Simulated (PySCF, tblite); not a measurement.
# C₄H₁₁GeN: geometry, infrared bands and NMR shifts

What infrared bands and NMR shifts should C₄H₁₁GeN (`C=C[CH2][Ge@@H]([CH3])[NH2]`) show?

Computed with tblite 0.8.0 and PySCF 2.14.0, with density-fitted response routines of our own, on a single molecule in the gas phase. Atoms are numbered from 0 throughout.

## 1. The starting structure

17 atoms, charge 0, multiplicity 1; geometry from: force field or distance geometry start.

Bonds of the start (Å): C0–C1 1.34, C1–C2 1.48, C2–Ge3 1.93, Ge3–C4 1.94, Ge3–N5 1.86, C0–H6 1.07, C0–H7 1.08, C1–H8 1.08, C2–H9 1.12, C2–H10 1.10, Ge3–H11 1.58, C4–H12 1.11, C4–H13 1.10, C4–H14 1.12, N5–H15 1.03, N5–H16 1.03.

## 2. Relaxing the molecule with GFN2-xTB

Job settings and geometry (Å):

```
{"job": {"kind": "relax", "xc": "GFN2-xTB", "basis": "xTB"}, "charge": 0, "multiplicity": 1}
C      2.608800     0.235200    -0.575500
C      1.432400     0.763600    -0.204900
C      0.733800     0.412600     1.046500
Ge    -1.037200    -0.309600     0.763800
C     -2.073700     0.745400    -0.486400
N     -0.992000    -2.047800     0.095300
H      3.148900    -0.494300    -0.013100
H      3.044200     0.568800    -1.506300
H      0.988400     1.497900    -0.864100
H      0.604600     1.351100     1.647500
H      1.382200    -0.239600     1.646300
H     -1.743200    -0.329800     2.175300
H     -1.616800     1.742900    -0.630300
H     -3.084800     0.898600    -0.069200
H     -2.190300     0.204500    -1.456000
H     -0.161700    -2.244500    -0.481700
H     -1.050500    -2.743000     0.851300
```

Run with:

```sh
> OMP_NUM_THREADS=1 python probes_run.py task.json out
```

The driver reads the jobs from task.json and runs them one after another.

The log of the run:

```text
step      E/eV     max force
  0    -515.98226    1.734
  1    -516.08945    1.440
  2    -516.12606    0.455
  3    -516.13925    0.265
  4    -516.15902    0.307
  5    -516.16719    0.266
  6    -516.17471    0.223
  7    -516.17850    0.157
  8    -516.18167    0.158
  9    -516.18419    0.168
 10    -516.18597    0.104
 11    -516.18717    0.081
 12    -516.18826    0.085
 13    -516.18944    0.133
 14    -516.19070    0.135
 15    -516.19193    0.101
 16    -516.19308    0.094
 17    -516.19422    0.076
 18    -516.19536    0.091
 19    -516.19649    0.089
 20    -516.19771    0.110
 21    -516.19912    0.101
 22    -516.20075    0.099
 23    -516.20261    0.111
 24    -516.20464    0.106
 25    -516.20673    0.115
 26    -516.20888    0.104
 27    -516.21130    0.125
 28    -516.21431    0.141
 29    -516.21806    0.175
 30    -516.22126    0.252
 31    -516.21795    0.416
 32    -516.22635    0.137
 33    -516.22794    0.091
 34    -516.23013    0.120
 35    -516.23143    0.080
 36    -516.23270    0.080
 37    -516.23377    0.076
 38    -516.23485    0.080
 39    -516.23618    0.081
 40    -516.23703    0.071
 41    -516.23761    0.055
 42    -516.23790    0.045
 43    -516.23839    0.060
 44    -516.23880    0.058
 45    -516.23914    0.043
 46    -516.23939    0.044
 47    -516.23971    0.051
 48    -516.24011    0.080
 49    -516.24056    0.080
 50    -516.24089    0.046
 51    -516.24116    0.048
 52    -516.24141    0.050
 53    -516.24181    0.068
 54    -516.24225    0.068
 55    -516.24265    0.046
 56    -516.24295    0.044
 57    -516.24327    0.053
 58    -516.24371    0.080
 59    -516.24436    0.089
 60    -516.24516    0.075
 61    -516.24593    0.067
 62    -516.24659    0.074
 63    -516.24728    0.087
 64    -516.24788    0.110
 65    -516.24885    0.095
 66    -516.24977    0.069
 67    -516.25090    0.081
 68    -516.25156    0.085
 69    -516.25246    0.065
 70    -516.25282    0.049
 71    -516.25317    0.049
 72    -516.25344    0.045
 73    -516.25402    0.048
 74    -516.25450    0.052
 75    -516.25520    0.054
 76    -516.25592    0.052
 77    -516.25658    0.105
 78    -516.25480    0.232
 79    -516.25764    0.055
 80    -516.25810    0.049
 81    -516.25908    0.070
 82    -516.25935    0.062
 83    -516.25971    0.037
 84    -516.26016    0.047
 85    -516.26047    0.045
 86    -516.26072    0.043
 87    -516.26112    0.047
 88    -516.26148    0.052
 89    -516.26182    0.050
 90    -516.26211    0.045
 91    -516.26235    0.046
 92    -516.26257    0.045
 93    -516.26273    0.042
 94    -516.26292    0.038
 95    -516.26312    0.030
 96    -516.26339    0.025
 97    -516.26348    0.024
 98    -516.26363    0.022
 99    -516.26370    0.022
100    -516.26379    0.017
101    -516.26386    0.016
102    -516.26392    0.016
103    -516.26398    0.016
104    -516.26404    0.018
105    -516.26409    0.021
106    -516.26416    0.016
107    -516.26424    0.019
108    -516.26435    0.027
109    -516.26451    0.042
110    -516.26470    0.051
111    -516.26485    0.032
112    -516.26493    0.017
113    -516.26496    0.010
114    -516.26497    0.013
115    -516.26499    0.012
116    -516.26501    0.007
```

Step by step: (not every step is listed)

```tsv
step	energy from step 0 (eV)	largest force (eV/Å)
0	0.0000	1.7337
1	-0.1072	1.4399
2	-0.1438	0.4548
3	-0.1570	0.2650
4	-0.1768	0.3074
5	-0.1849	0.2664
6	-0.1925	0.2234
7	-0.1962	0.1572
8	-0.1994	0.1576
18	-0.2131	0.0909
28	-0.2320	0.1407
38	-0.2526	0.0801
48	-0.2578	0.0805
58	-0.2614	0.0796
68	-0.2693	0.0852
78	-0.2725	0.2320
88	-0.2792	0.0520
98	-0.2814	0.0224
108	-0.2821	0.0274
111	-0.2826	0.0320
112	-0.2827	0.0172
113	-0.2827	0.0105
114	-0.2827	0.0126
115	-0.2827	0.0117
116	-0.2827	0.0070
```

Distances of close pairs at the start and the end, largest changes first:

```tsv
bond	before (Å)	after (Å)	change (Å)
C2–Ge3	1.933	2.023	+0.090
Ge3–H11	1.578	1.518	-0.061
Ge3–N5	1.863	1.823	-0.040
Ge3–C4	1.937	1.973	+0.036
C2–H9	1.122	1.089	-0.033
C4–H14	1.116	1.087	-0.029
C4–H12	1.107	1.086	-0.021
N5–H15	1.030	1.011	-0.019
```

The end geometry stands in the next job.

## 3. Vibrational analysis with GFN2-xTB

Job settings and geometry (Å):

```
{"job": {"kind": "ir", "xc": "GFN2-xTB", "basis": "xTB"}, "charge": 0, "multiplicity": 1}
C      2.454524    -0.006343    -0.628977
C      1.499421     0.787178    -0.172898
C      0.797820     0.603972     1.118918
Ge    -1.010469    -0.257850     0.832876
C     -2.099637     0.731976    -0.480862
N     -0.922046    -1.976643     0.232794
H      2.818116    -0.840373    -0.049712
H      2.923172     0.151636    -1.585618
H      1.157443     1.619408    -0.776387
H      0.640709     1.564174     1.607691
H      1.379739    -0.030326     1.787872
H     -1.713511    -0.381444     2.172076
H     -2.277725     1.753087    -0.156722
H     -3.059068     0.243013    -0.618824
H     -1.592338     0.764037    -1.441661
H     -0.590901    -2.086122    -0.715741
H     -0.412248    -2.627349     0.813649
```

The log of the run:

```text
mode    cm-1     km/mol
  1      38.0      0.89
  2      64.2      0.68
  3     109.3      2.12
  4     127.7      2.93
  5     160.5      4.87
  6     175.1      7.79
  7     187.7     26.23
  8     237.5      7.92
  9     399.9      3.79
 10     484.5      6.59
 11     545.5    239.19
 12     578.6     10.17
 13     592.7     96.10
 14     623.4     56.69
 15     669.2     44.36
 16     700.1     78.62
 17     741.0    100.35
 18     792.9    149.60
 19     801.6    115.08
 20     814.3     87.03
 21     875.5     10.66
 22     952.4     10.46
 23    1015.5     10.16
 24    1040.4     18.42
 25    1151.5     45.47
 26    1187.3      5.84
 27    1294.1      3.43
 28    1322.1      5.17
 29    1411.6      8.38
 30    1453.2      0.77
 31    1461.8      1.22
 32    1463.0      0.19
 33    1504.0     23.41
 34    1701.6     31.31
 35    1882.8    551.22
 36    2971.1     34.30
 37    2982.0     25.93
 38    3014.6     27.69
 39    3027.1     21.19
 40    3031.3     21.94
 41    3038.2     52.74
 42    3089.2     31.54
 43    3118.6     59.38
 44    3422.8      1.98
 45    3447.2      3.67
```

Which atoms move in the most intense modes:

```tsv
cm⁻¹	km/mol	atoms
546	239.2	N5 45 %, H15 21 %, H16 16 %
593	96.1	H11 52 %, H14 12 %
700	78.6	H11 25 %, C1 16 %, C2 16 %
741	100.3	H10 21 %, H9 20 %, C2 17 %
793	149.6	H13 20 %, H12 19 %, H9 11 %, C2 10 %
802	115.1	H14 33 %, H11 21 %, H13 17 %, C4 15 %
814	87.0	H15 28 %, H16 27 %, N5 10 %, H12 10 %
1883	551.2	H11 98 %
```

## 4. Shielding tensors: PBE0/pcSseg-1

The job, as its differences from that of step 3:

```diff
@@ -1,2 +1,2 @@
-{"job": {"kind": "ir", "xc": "GFN2-xTB", "basis": "xTB"}, "charge": 0, "multiplicity": 1}
+{"job": {"kind": "nmr", "xc": "PBE0", "basis": "pcSseg-1"}, "charge": 0, "multiplicity": 1}
 C      2.454524    -0.006343    -0.628977
```

Level: GIAO PBE0/pcSseg-1 NMR shielding, non-relativistic, gas phase.

The log of the run:

```text
coarse grid: 60448 points
cycle   1  E = -2289.9092024418  dE = -2.947e-01  |g| = 1.011e+00  |ddm| = 3.644e+00
cycle   2  E = -2289.8445536145  dE =  6.465e-02  |g| = 1.127e+00  |ddm| = 1.227e+00
cycle   3  E = -2290.0241263208  dE = -1.796e-01  |g| = 1.211e-01  |ddm| = 7.904e-01
cycle   4  E = -2290.0264874223  dE = -2.361e-03  |g| = 5.945e-02  |ddm| = 1.334e-01
cycle   5  E = -2290.0272565847  dE = -7.692e-04  |g| = 9.162e-03  |ddm| = 5.263e-02
cycle   6  E = -2290.0272751582  dE = -1.857e-05  |g| = 3.602e-03  |ddm| = 1.029e-02
cycle   7  E = -2290.0272782207  dE = -3.062e-06  |g| = 8.973e-04  |ddm| = 3.388e-03
final grid: 127960 points
cycle   8  E = -2290.0272468092  dE =  1.740e-07  |g| = 1.358e-03  |ddm| = 2.923e-03
cycle   9  E = -2290.0272459818  dE =  8.274e-07  |g| = 2.271e-03  |ddm| = 2.966e-03
cycle  10  E = -2290.0272472780  dE = -1.296e-06  |g| = 1.447e-04  |ddm| = 1.804e-03
cycle  11  E = -2290.0272472830  dE = -4.999e-09  |g| = 3.570e-05  |ddm| = 1.577e-04
cycle  12  E = -2290.0272472832  dE = -2.328e-10  |g| = 4.811e-06  |ddm| = 2.843e-05
converged SCF energy = -2290.0272472832

GIAO shielding tensors (ppm)
atom      isotropic    diamagn.    paramagn.     s11        s22        s33       span
  0 C       69.306     254.650    -185.344    -40.502     91.870    156.549    197.051
  1 C       43.691     257.527    -213.836    -78.875     46.231    163.716    242.592
  2 C      154.094     252.832     -98.739    137.010    155.958    169.313     32.304
  3 Ge    1342.322    2755.883   -1413.561   1216.351   1367.698   1442.917    226.566
  4 C      191.357     251.569     -60.212    180.572    194.308    199.190     18.618
  5 N      264.571     321.312     -56.742    229.406    258.034    306.273     76.867
  6 H       26.581      32.361      -5.780     22.759     25.699     31.285      8.526
  7 H       26.630      30.395      -3.764     23.435     25.538     30.918      7.482
  8 H       25.546      33.254      -7.707     22.945     24.587     29.107      6.162
  9 H       29.818      31.562      -1.744     25.974     27.731     35.749      9.775
 10 H       29.935      32.808      -2.873     26.078     28.441     35.287      9.208
 11 H       26.833      29.405      -2.571     20.473     21.491     38.536     18.064
 12 H       31.644      30.231       1.414     26.539     28.229     40.165     13.626
 13 H       31.297      28.896       2.401     25.851     28.195     39.845     13.994
 14 H       31.319      32.466      -1.147     26.126     29.649     38.182     12.055
 15 H       31.510      34.408      -2.898     24.056     27.472     43.003     18.947
 16 H       32.217      32.727      -0.509     24.151     26.705     45.796     21.644
```

Wall time 48 s (1 thread of Arm Neoverse N1, shared host); peak memory 0.76 GiB.

Shifts follow as δ = σ(reference) − σ, with reference shieldings (ppm) from runs at the same level and on the same kind of geometry: 1H TMS 31.72, 13C TMS 186.9, 15N NH3 267.7, 73Ge GeMe4 1331. The references are single molecules in the gas phase, so shifts against H2O, NH3, PH3, H3PO4 or CFCl3 are not on the usual liquid scales and can be off by tens of ppm. Atoms listed in one row are averaged.

```tsv
atoms	environment	σ (ppm)	δ (ppm)
C1	alkene CH	43.7	143.2
C0	terminal =CH2 carbon	69.3	117.6
C2	allylic sp3 CH2 bonded to Ge	154.1	32.8
C4	methyl carbon bonded to Ge	191.4	-4.4
H8	hydrogen on an alkene CH	25.55	6.17
H6	hydrogen on a terminal =CH2 carbon	26.58	5.14
H7	hydrogen on a terminal =CH2 carbon	26.63	5.09
H11	hydrogen on a germanium bonded to 2 C, N	26.83	4.88
H9	hydrogen on an allylic sp3 CH2 bonded to Ge	29.82	1.90
H10	hydrogen on an allylic sp3 CH2 bonded to Ge	29.94	1.78
H12, H13, H14	hydrogen on a methyl carbon bonded to Ge	31.42	0.30
H15, H16	hydrogen on a nitrogen bonded to Ge	31.86	-0.15
Ge3	germanium bonded to 2 C, N, H	1342	-11
N5	nitrogen bonded to Ge, 2 H	264.6	3.2
```

Charges from the same density, by scheme (e):

```tsv
atoms	Mulliken	IAO	Hirshfeld	ESP fit
C0	-0.16	-0.35	-0.12	-0.68
C1	-0.24	-0.12	-0.04	0.20
C2	-0.44	-0.52	-0.16	-0.63
Ge3	0.71	0.91	0.42	0.87
C4	-0.55	-0.69	-0.21	-0.63
N5	-0.67	-0.80	-0.33	-1.04
```

Mayer bond orders: C0–C1 1.95, C1–C2 1.05, C2–Ge3 0.85, Ge3–C4 1.01, Ge3–N5 0.97.

## 5. Summary of results

| quantity | value |
| --- | --- |
| strongest single infrared mode (GFN2-xTB) | 1883 cm⁻¹, 551 km/mol |
| zero-point energy (GFN2-xTB) | 85.3 kcal/mol |
| 13C shifts against TMS (PBE0/pcSseg-1) | 143.2, 117.6, 32.8, -4.4 ppm |
| 1H shifts against TMS (PBE0/pcSseg-1, means over atoms taken as alike) | 6.17, 5.14, 5.09, 4.88, 1.90, 1.78, 0.30, -0.15 ppm |
| 73Ge shifts against GeMe4 (PBE0/pcSseg-1) | -11 ppm |
| 15N shifts against NH3 (PBE0/pcSseg-1) | 3.2 ppm |

The optimisation took 116 steps and gained 0.283 eV; among the close pairs (by a distance rule), C2–Ge3 changed most, from 1.933 to 2.023 Å. No mode is imaginary among the 45: a minimum at this level. The strongest single mode, at 1883 cm⁻¹, moves mainly H11. GFN2-xTB is a fitted tight-binding method: band positions and strengths are rough. Its intensities can rank the bands wrongly. The most deshielded carbon is C1 (alkene CH), at 143.2 ppm: as expected for a trigonal carbon in a double bond. H8 (hydrogen on an alkene CH) lies farthest downfield among hydrogen, at 6.17 ppm; attached to an sp2 carbon and in the plane of the double bond. At PBE0/pcSseg-1: Shielding is most anisotropic at C1 (span 243 ppm, paramagnetic term -214 ppm). Spin-orbit coupling is left out, which matters for shieldings and couplings at and beside the heavy atoms.
